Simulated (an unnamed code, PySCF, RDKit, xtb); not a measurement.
# SiCClO+: a search for the lowest isomer, part 2 of 2

Only the formula SiCClO+ is given (charge +1). Aim: find the structure of lowest free energy at 298.15 K, then its properties.

xtb, the unnamed code and PySCF; isolated molecules. Earlier steps stand in the parts before.

**13. Frequencies after a tight-binding relaxation (GFN2-xTB)**

Contents of start.xyz:

```xyz
4
c019
C      1.000045     0.752528     0.187940
Cl    -1.881245    -0.528313     0.480697
O      1.550865     1.723824     0.209287
Si    -0.088625    -1.365337     0.125947
```

Run with:

```sh
xtb start.xyz --gfn 2 --ohess tight --chrg 1
```

Standard output, shortened:

```text
* xtb version 6.7.1
[...]
          :  # basis functions                  28          :
[...]
          :  # electrons                        20          :
[...]
          :  Hamiltonian                  GFN2-xTB          :
[...]
          :  net charge                          1          :
          :  unpaired electrons                  0          :
[...]
   *** convergence criteria satisfied after 16 iterations ***
[...]
   *** GEOMETRY OPTIMIZATION CONVERGED AFTER 17 ITERATIONS ***
[...]
   *** convergence criteria satisfied after 3 iterations ***
[...]
         ::                     SUMMARY                     ::
         :::::::::::::::::::::::::::::::::::::::::::::::::::::
         :: total energy             -11.979365621909 Eh    ::
         :: gradient norm              0.000043695260 Eh/a0 ::
         :: HOMO-LUMO gap              2.162646179548 eV    ::
         ::.................................................::
         :: SCC energy               -12.071739731252 Eh    ::
         :: -> isotropic ES            0.127500138177 Eh    ::
         :: -> anisotropic ES         -0.012312279033 Eh    ::
         :: -> anisotropic XC         -0.012188525593 Eh    ::
         :: -> dispersion             -0.002320408021 Eh    ::
         :: repulsion energy           0.092374109343 Eh    ::
         :: add. restraining           0.000000000000 Eh    ::
         :: total charge               1.000000000000 e     ::
         :::::::::::::::::::::::::::::::::::::::::::::::::::::
[...]
        10        2.0000           -0.6277773             -17.0827 (HOMO)
        11                         -0.5483016             -14.9200 (LUMO)
[...]
     #   Z          covCN         q      C6AA      α(0)
     1   6          1.716     0.167    27.333     8.463
     2  17          0.806     0.180    93.848    14.820
     3   8          0.856     0.074    14.154     5.044
     4  14          1.667     0.579   176.987    28.287
[...]
molecular dipole:
                 x           y           z       tot (Debye)
 q only:       -0.214      -0.760       0.437
   full:       -0.766      -0.639       0.532       2.874
molecular quadrupole (traceless):
[...]
          | TOTAL ENERGY              -11.979365621913 Eh   |
          | TOTAL ENTHALPY            -11.964699239904 Eh   |
          | TOTAL FREE ENERGY         -11.999717861878 Eh   |
          | GRADIENT NORM               0.000043509314 Eh/α |
[...]
```

**14. Electronic excitations (TD-CAM-B3LYP/def2-SVPD)**

An in-house driver calls PySCF's response routines at TD-CAM-B3LYP/def2-SVPD; it has no typed input.

Standard output:

```text
coarse grid: 5424 points
cycle   1  E = -862.1259333521  dE =  6.534e-01  |g| = 7.268e-01  |ddm| = 2.331e+00
cycle   2  E = -861.8467986428  dE =  2.791e-01  |g| = 1.472e+00  |ddm| = 1.734e+00
cycle   3  E = -862.2694928708  dE = -4.227e-01  |g| = 9.702e-02  |ddm| = 9.531e-01
cycle   4  E = -862.2718069069  dE = -2.314e-03  |g| = 4.585e-02  |ddm| = 2.037e-01
cycle   5  E = -862.2723002260  dE = -4.933e-04  |g| = 7.304e-03  |ddm| = 5.877e-02
cycle   6  E = -862.2723157748  dE = -1.555e-05  |g| = 1.556e-03  |ddm| = 1.406e-02
cycle   7  E = -862.2723165919  dE = -8.171e-07  |g| = 2.508e-04  |ddm| = 3.758e-03
final grid: 46088 points
cycle   8  E = -862.3824689118  dE = -7.699e-06  |g| = 2.560e-03  |ddm| = 1.831e-02
cycle   9  E = -862.3824671290  dE =  1.783e-06  |g| = 4.163e-03  |ddm| = 4.910e-03
cycle  10  E = -862.3824703527  dE = -3.224e-06  |g| = 4.549e-04  |ddm| = 2.798e-03
cycle  11  E = -862.3824703977  dE = -4.503e-08  |g| = 1.631e-04  |ddm| = 5.834e-04
cycle  12  E = -862.3824704030  dE = -5.362e-09  |g| = 4.085e-05  |ddm| = 1.884e-04
cycle  13  E = -862.3824704035  dE = -4.787e-10  |g| = 4.165e-06  |ddm| = 5.041e-05
converged SCF energy = -862.3824704035

Static polarisability (au): isotropic 47.351, principal 35.368 48.212 58.474

Singlet excitations
state   eV       nm        f      main configurations
  1   4.3126    287.5   0.02191   H->L 0.98
  2   5.3243    232.9   0.00846   H-1->L 0.97
  3   5.8991    210.2   0.03332   H-2->L 0.58, H->L+1 0.35
  4   6.2868    197.2   0.14813   H->L+1 0.59, H-2->L 0.31
  5   6.7166    184.6   0.02370   H->L+2 0.97
  6   7.1447    173.5   0.00315   H-2->L+1 0.84, H-2->L+2 0.10
  7   7.1930    172.4   0.01608   H->L+3 0.84, H-3->L 0.10
  8   7.3562    168.5   0.02802   H-1->L+1 0.92

Triplet excitations (Tamm-Dancoff, eV): 2.8432 4.4551 4.9178
```

The roots found:

```csv
excited state,energy (eV),strength
1,4.313,0.0219
2,5.324,0.0085
3,5.899,0.0333
4,6.287,0.1481
5,6.717,0.0237
6,7.145,0.0032
7,7.193,0.0161
8,7.356,0.0280
```

**15. NMR shieldings (GIAO PBE0/pcSseg-1)**

An in-house driver calls PySCF's response routines at GIAO PBE0/pcSseg-1; it has no typed input.

Standard output:

```text
coarse grid: 5424 points
cycle   1  E = -862.1157696048  dE =  7.157e-01  |g| = 6.994e-01  |ddm| = 1.991e+00
cycle   2  E = -861.5443811095  dE =  5.714e-01  |g| = 1.839e+00  |ddm| = 1.618e+00
cycle   3  E = -862.2401293053  dE = -6.957e-01  |g| = 8.557e-02  |ddm| = 9.233e-01
cycle   4  E = -862.2412295931  dE = -1.100e-03  |g| = 6.371e-02  |ddm| = 1.434e-01
cycle   5  E = -862.2421674134  dE = -9.378e-04  |g| = 1.340e-02  |ddm| = 6.277e-02
cycle   6  E = -862.2422090956  dE = -4.168e-05  |g| = 1.875e-03  |ddm| = 1.449e-02
cycle   7  E = -862.2422098613  dE = -7.656e-07  |g| = 3.709e-04  |ddm| = 1.935e-03
final grid: 46088 points
cycle   8  E = -862.2760495131  dE =  4.750e-06  |g| = 1.165e-02  |ddm| = 1.126e-02
cycle   9  E = -862.2759477600  dE =  1.018e-04  |g| = 2.643e-02  |ddm| = 1.489e-02
cycle  10  E = -862.2760725581  dE = -1.248e-04  |g| = 8.698e-04  |ddm| = 1.070e-02
cycle  11  E = -862.2760726603  dE = -1.022e-07  |g| = 3.259e-04  |ddm| = 9.275e-04
cycle  12  E = -862.2760726930  dE = -3.271e-08  |g| = 3.306e-05  |ddm| = 3.681e-04
cycle  13  E = -862.2760726932  dE = -2.309e-10  |g| = 1.070e-05  |ddm| = 4.534e-05
converged SCF energy = -862.2760726932

GIAO shielding tensors (ppm)
atom      isotropic    diamagn.    paramagn.     s11        s22        s33       span
  0 C       17.340     262.967    -245.627   -118.229   -102.405    272.655    390.884
  1 Cl     261.688    1146.596    -884.908   -510.309    560.779    734.592   1244.901
  2 O      -73.196     397.404    -470.599   -306.722   -290.214    377.349    684.070
  3 Si     177.503     870.067    -692.564   -295.606     90.209    737.907   1033.513
```

Isotropic shieldings (absolute, not shifts):

```csv
atoms,shielding (ppm)
C1,17.3
Cl2,261.7
O3,-73.2
Si4,177.5
```

**16. One electron fewer at the same geometry (PBE0/def2-TZVPD)**

Contents of input.yaml:

```yaml
crystal:
  periodic: [false, false, false]
  atoms:
    - {symbol: C, position_ang: [1.000045, 0.752528, 0.187940]}
    - {symbol: Cl, position_ang: [-1.881245, -0.528313, 0.480697]}
    - {symbol: O, position_ang: [1.550865, 1.723824, 0.209287]}
    - {symbol: Si, position_ang: [-0.088625, -1.365337, 0.125947]}
basis:
  gaussian:
    orbitals: def2-TZVPD
total_charge: 2
magnetization:
  spin_polarized: true
  initial_magnetization: 1
hamiltonian:
  xc: {name: PBE0}
```

Run with:

```sh
dft run input.yaml --threads 1 --pin off --max-ram 2610MiB --events-out events.jsonl --progress --plain --runs-dir runs
```

Standard output:

```text
Warning: RAYON_NUM_THREADS=1 ignored (pool sized by the plan → 1); use --threads N
[... 2 set-up lines as earlier in the session ...]
  parameter a = 0.25
  parameter kappa = 0.804
  parameter beta = 0.06672455060314922
  exchange = (1 - a)*pbe_x(kappa = kappa, mu = beta*pi^2/3) + a*exact_x
  correlation = pbe_c(beta = beta)
962 factors; their error is unknown
mean field evaluation 1: about -23429.2428 eV, gradient 7.0e1 eV
mean field evaluation 2: about -23149.2872 eV, gradient 1.6e2 eV
mean field evaluation 4: about -23447.3413 eV, gradient 2.2e1 eV
mean field evaluation 8: about -23449.9012 eV, gradient 4.5e-1 eV
mean field evaluation 16: about -23449.9518 eV, gradient 4.5e-3 eV
mean field -23449.95177111 eV, -861.7698326402 hartree, gradient 6.0e-5 eV, S^2 0.760881; 2 other end points of the search recorded, 0 dependent functions left out
reference -23449.95179976 eV, -861.7698336930 hartree; 22, 21 occupied and 144, 145 virtual orbitals, 962 factors
Total energy: -23449.95179976 eV, -861.7698336930 hartree
```

It took 9 s on 1 thread of Arm Neoverse V2, shared host.

Difference from the parent: 16.94 eV.

**17. One electron more at the same geometry (PBE0/def2-TZVPD)**

Edit input.yaml of step 16 so:

```diff
@@ -8,9 +8,5 @@
 basis:
-  gaussian:
-    orbitals: def2-TZVPD
-total_charge: 2
-magnetization:
-  spin_polarized: true
-  initial_magnetization: 1
-hamiltonian:
-  xc: {name: PBE0}
+  gaussian: {orbitals: def2-TZVPD}
+magnetization: {spin_polarized: true, initial_magnetization: 1}
+hamiltonian: {xc: {name: PBE0}}
+scf: {lower_state_search: off}
```

Run with:

```sh
dft run input.yaml --threads 1 --pin off --max-ram 2610MiB --events-out events.jsonl --progress --plain --runs-dir runs
```

Standard output, shortened:

```text
Warning: RAYON_NUM_THREADS=1 ignored (pool sized by the plan → 1); use --threads N
[... 2 set-up lines as earlier in the session ...]
[...]
962 factors; their error is unknown
[...]
mean field -23474.10560657 eV, -862.6574697211 hartree, gradient 4.5e-6 eV, S^2 0.758618; 0 other end points of the search recorded, 0 dependent functions left out
reference -23474.10564691 eV, -862.6574712038 hartree; 23, 22 occupied and 143, 144 virtual orbitals, 962 factors
Total energy: -23474.10564691 eV, -862.6574712038 hartree
Checks for a lower state left out: stability, starts, cluster_reference, orbital_swaps, neighbouring_geometries, increment
```

Run time: 4.5 s. Hardware: 1 thread of Arm Neoverse V2, shared host.

Parent less the species with the added electron: 7.22 eV.

**18. The triplet at the same geometry (PBE0/def2-TZVPD)**

Edit input.yaml of step 17 so:

```diff
@@ -8,5 +8,9 @@
 basis:
-  gaussian: {orbitals: def2-TZVPD}
-magnetization: {spin_polarized: true, initial_magnetization: 1}
-hamiltonian: {xc: {name: PBE0}}
-scf: {lower_state_search: off}
+  gaussian:
+    orbitals: def2-TZVPD
+total_charge: 1
+magnetization:
+  spin_polarized: true
+  initial_magnetization: 2
+hamiltonian:
+  xc: pbe0
```

Run with:

```sh
dft run input.yaml --threads 1 --pin off --max-ram 2610MiB --events-out events.jsonl --progress --plain --runs-dir runs
```

Standard output, shortened:

```text
Warning: RAYON_NUM_THREADS=1 ignored (pool sized by the plan → 1); use --threads N
[... 7 set-up lines as earlier in the session ...]
962 factors; their error is unknown
mean field evaluation 1: about -23447.1461 eV, gradient 5.6e1 eV
mean field evaluation 2: about -23137.8600 eV, gradient 1.7e2 eV
mean field evaluation 4: about -23462.6265 eV, gradient 1.8e1 eV
mean field evaluation 8: about -23464.0837 eV, gradient 6.6e-1 eV
mean field evaluation 16: about -23464.1359 eV, gradient 2.6e-3 eV
mean field -23464.13591479 eV, -862.2910903059 hartree, gradient 2.3e-5 eV, S^2 2.004855; 0 other end points of the search recorded, 0 dependent functions left out
reference -23464.13595172 eV, -862.2910916632 hartree; 23, 21 occupied and 143, 145 virtual orbitals, 962 factors
Total energy: -23464.13595172 eV, -862.2910916632 hartree
```

It took 7.8 s on 1 thread of Arm Neoverse V2, shared host.

It lies 2.75 eV above the singlet.

**19. Stability of the closed-shell solution (PBE0/def2-SVP)**

Contents of input.xyz:

```xyz
4

C      1.000045     0.752528     0.187940
Cl    -1.881245    -0.528313     0.480697
O      1.550865     1.723824     0.209287
Si    -0.088625    -1.365337     0.125947
```

Contents of run.py:

```python
# CClOSi
from pyscf import gto, dft

mol = gto.M(
    atom='input.xyz',
    verbose=3,
    charge=1,
    basis='def2-svp',
    max_memory=1860,
)

mf = dft.RKS(mol, xc='pbe0')
mf = mf.density_fit(auxbasis='def2-universal-jkfit')
mf.max_cycle = 100
mf.grids.level = 3
mf.kernel()
if not mf.converged:
    mf = mf.newton().run(mf.mo_coeff, mf.mo_occ)

e_final = mf.e_tot
print('Final energy', e_final)
mo_i, mo_e, stable_i, stable_e = mf.stability(internal=True, external=True, return_status=True)
print('stable: internal', stable_i, 'external', stable_e)
```

Run with:

```sh
OMP_NUM_THREADS=1 python run.py
```

Standard output:

```text
converged SCF energy = -861.997188543259
Final energy -861.9971885432587
<class 'pyscf.df.df_jk.DFRKS'> wavefunction is stable in the internal stability analysis
<class 'pyscf.df.df_jk.DFRKS'> wavefunction is stable in the real -> complex stability analysis
<class 'pyscf.df.df_jk.DFRKS'> wavefunction is stable in the RHF/RKS -> UHF/UKS stability analysis
stable: internal True external True
```

**20. What came out**

The summary covers parts 1 to 2.

| quantity | value |
| --- | --- |
| lowest structure found | [C][O].[Si][Cl] ‡, singlet, Cs |
| next finalist | [Cl][C]1[O][Si]1 ‡, singlet, 44.1 kcal/mol higher in G |
| share at equilibrium, among the finalists | 100.0 % |
| funnel | 20 starts, 7 minima at GFN2-xTB, 8 screening runs, 3 relaxed, 3 ranked |
| harmonic wavenumbers, lowest and highest (PBE0-D3(BJ)/def2-SVP) | 79 and 2368 cm⁻¹ |
| rotational constants, same geometry | 0.3204, 0.07445, 0.06041 cm⁻¹ |
| HOMO energy (PBE0/def2-TZVPD) | -14.64 eV |
| LUMO energy (PBE0/def2-TZVPD) | -9.24 eV |
| HOMO–LUMO gap (PBE0/def2-TZVPD) | 5.40 eV |
| lowest excitation (TD-CAM-B3LYP/def2-SVPD) | 4.31 eV (f = 0.022) |
| strongest of the states computed, same level | 6.29 eV (f = 0.148) |
| lowest triplet excitation, same level, Tamm-Dancoff | 2.84 eV |
| vertical ionisation energy | 16.94 eV |
| vertical recombination energy (electron added) | 7.22 eV |
| vertical triplet less singlet | +2.75 eV |

In words: `[C][O].[Si][Cl]` ‡ comes out lowest. The margin of 44.1 kcal/mol over the next finalist is beyond the usual error of the last level; it says nothing of structures that weren't ranked. PBE0-D3(BJ)/def2-SVP, HF/def2-TZVPP and MP2/def2-TZVPP already put its bonding pattern lowest among the structures in one piece. A loose complex, c078, lay +0.3 kcal/mol from the best structure in one piece at the screening level; it was neither relaxed nor ranked, and may be the true minimum. Lowest found is not proven lowest: the search is finite, and each finalist counts with one conformer.

‡ marks the bonded skeleton alone, with all bonds drawn single: no Lewis structure was assigned that passes a check against the bond lengths.
